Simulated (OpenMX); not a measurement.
The system is CuF.

```
CELL_PARAMETERS angstrom
2.47101 0.00000 0.00000
0.00000 2.47101 0.00000
0.00000 0.00000 3.41650
ATOMIC_POSITIONS crystal
Cu 0.00000 0.00000 0.00000
F 0.50000 0.50000 0.50000
```

The cell was built by a generator and needn't be a form met in nature.

Base run:

| Quantity | Value |
| --- | --- |
| Program | OpenMX 3.8.5 |
| Functional | PBE |
| Potentials or basis | OpenMX 2013 PBE set, Cu6.0H-s3p2d2, F6.0-s2p2d1, grid cutoff 500 Ry |
| k mesh | 9 × 9 × 7 |
| Occupations | fermi-dirac, width 0.05 eV |
| Spin | no spin polarisation |

Its results: band gap on the k mesh none (metal or under the smearing width); pressure 6.4 GPa; largest force 0.056 eV/Å.

Problem. The run is repeated on the same cell with these changes: dispersion from none to D3. What comes out?

Solution. Band gap on the k mesh none (metal or under the smearing width); pressure 3.2 GPa; largest force 0.056 eV/Å.

Dispersion adds attraction, which lowers the pressure at fixed volume and, as a term added to the energy, leaves the levels alone.

Caveats: the basis of atomic orbitals isn't converged, which shifts pressures, moduli and gaps; the run has no spin polarisation; semilocal functionals often make such compounds metallic where correlation or magnetic order opens a gap, which also shifts bond lengths; pairwise dispersion overbinds metals, which lowers pressure and volume (some runs).

Not every run made on this cell is shown here.

Wall time of the runs with 2 atoms in the input: PBE single point, 59 s; PBE+D3 single point, 60 s. They ran on one thread of Arm Neoverse V2. The times give a sense of scale, and aren't a controlled comparison. The hosts were shared with other jobs, which can slow a run.
